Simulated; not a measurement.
# BTe: one candidate of a structure search

Where does this trial cell of BTe go when cell and atoms are let free?

Computed with an electronic-structure code (DFT PBE, scalar-relativistic, plane waves, PAW, unless a step's input says otherwise).

## Step 1: The structure to begin with

It takes space group Amm2 (No. 38, orthorhombic). Conventional cell: a = 3.701 Å, b = 4.973 Å, c = 4.805 Å, α = 90.00°, β = 90.00°, γ = 90.00°. Around B (site symmetry mm2) lie 2 Te at 2.58 Å. Te (site symmetry mm2) is surrounded by 2 B at 2.58 Å.

As a file:

```cif
data_structure
_symmetry_space_group_name_H-M 'P 1'
_symmetry_Int_Tables_number 1
_cell_length_a 3.7009
_cell_length_b 3.4573
_cell_length_c 3.4573
_cell_angle_alpha 91.970
_cell_angle_beta 90.000
_cell_angle_gamma 90.000
_cell_volume 44.21
loop_
_atom_site_label
_atom_site_type_symbol
_atom_site_fract_x
_atom_site_fract_y
_atom_site_fract_z
_atom_site_occupancy
B1 B 0.50000 0.56231 0.56231 1
Te1 Te 0.00000 0.93769 0.93769 1
```

A structure generator made this guess: TaRu type (P4/mmm) distorted into a subgroup (Amm2, No. 38). The dimensions are guesses.

## Step 2: A first look at the guess

Contents of input.yaml:

```yaml
crystal:
  lattice:
    - [3.70087977, 0.0, 0.0]
    - [0.0, 2.48634937, 2.40231189]
    - [0.0, -2.48634937, 2.40231189]
  atoms:
    - { symbol: B, position: [0.5, 0.56230544, 0.56230544] }
    - { symbol: Te, position: [0.0, 0.93769456, 0.93769456] }
basis:
  ecutwfc: 420
kpoints:
  mp_grid: { grid: [6, 6, 6] }
hamiltonian:
  xc: pbe
scf:
  occupations: { method: gaussian, width: 0.1 }
  lower_state_search: "off"
output:
  forces: true
  stress: true
  eigenvalues: true
```

On the command line:

```bash
$ dft run input.yaml --threads 1 --pin off --max-ram 2560MiB --backend cpu --events-out ev --progress --plain --runs-dir out
```

The log of the run (excerpt; [...] marks lines left out):

```text
[...]
SCF converged after 7 iterations
Free energy (F): -7132.468288 eV
[...]
E sigma→0 (E₀):  -7132.466392 eV
Entropy (-TS):   -0.003792 eV (-1.896 meV/atom)
Fermi energy:    8.262238 eV
[...]
--- Forces (eV/Å), atoms counted from 1 ---
  atom   1  B      0.00000000     0.00000000     1.16787876
  atom   2  Te     0.00000000     0.00000000    -1.16789464
[...]
--- Stress (GPa, compression-positive) ---
      -10.678354       0.000000       0.000000
        0.000000      -3.941178       0.000000
        0.000000       0.000000      -8.676909
  P = ⅓ Tr σ = -7.7655 GPa (-77.655 kbar)
--- Band table (eV; the first three rows and the last of 52) ---
  k-point 0: bands = ["-29.1678", "-29.1494", "-29.1318", "-29.1303", "-29.1179", "-5.0255", "4.6502", "5.7753", "7.3808", "7.9407", "10.6229", "11.3791", "13.4967", "15.5610"]
[...]
```

Run time: 2.8 s. Hardware: 1 thread of Intel Xeon at 2.70GHz, shared host; peak memory 0.35 GiB.

Read-out: pressure -7.8 GPa, largest force 1.17 eV/Å, gap on this mesh none (metal). A guess like this is first relaxed loosely on the coarse mesh.

[end of part 1 of 3]
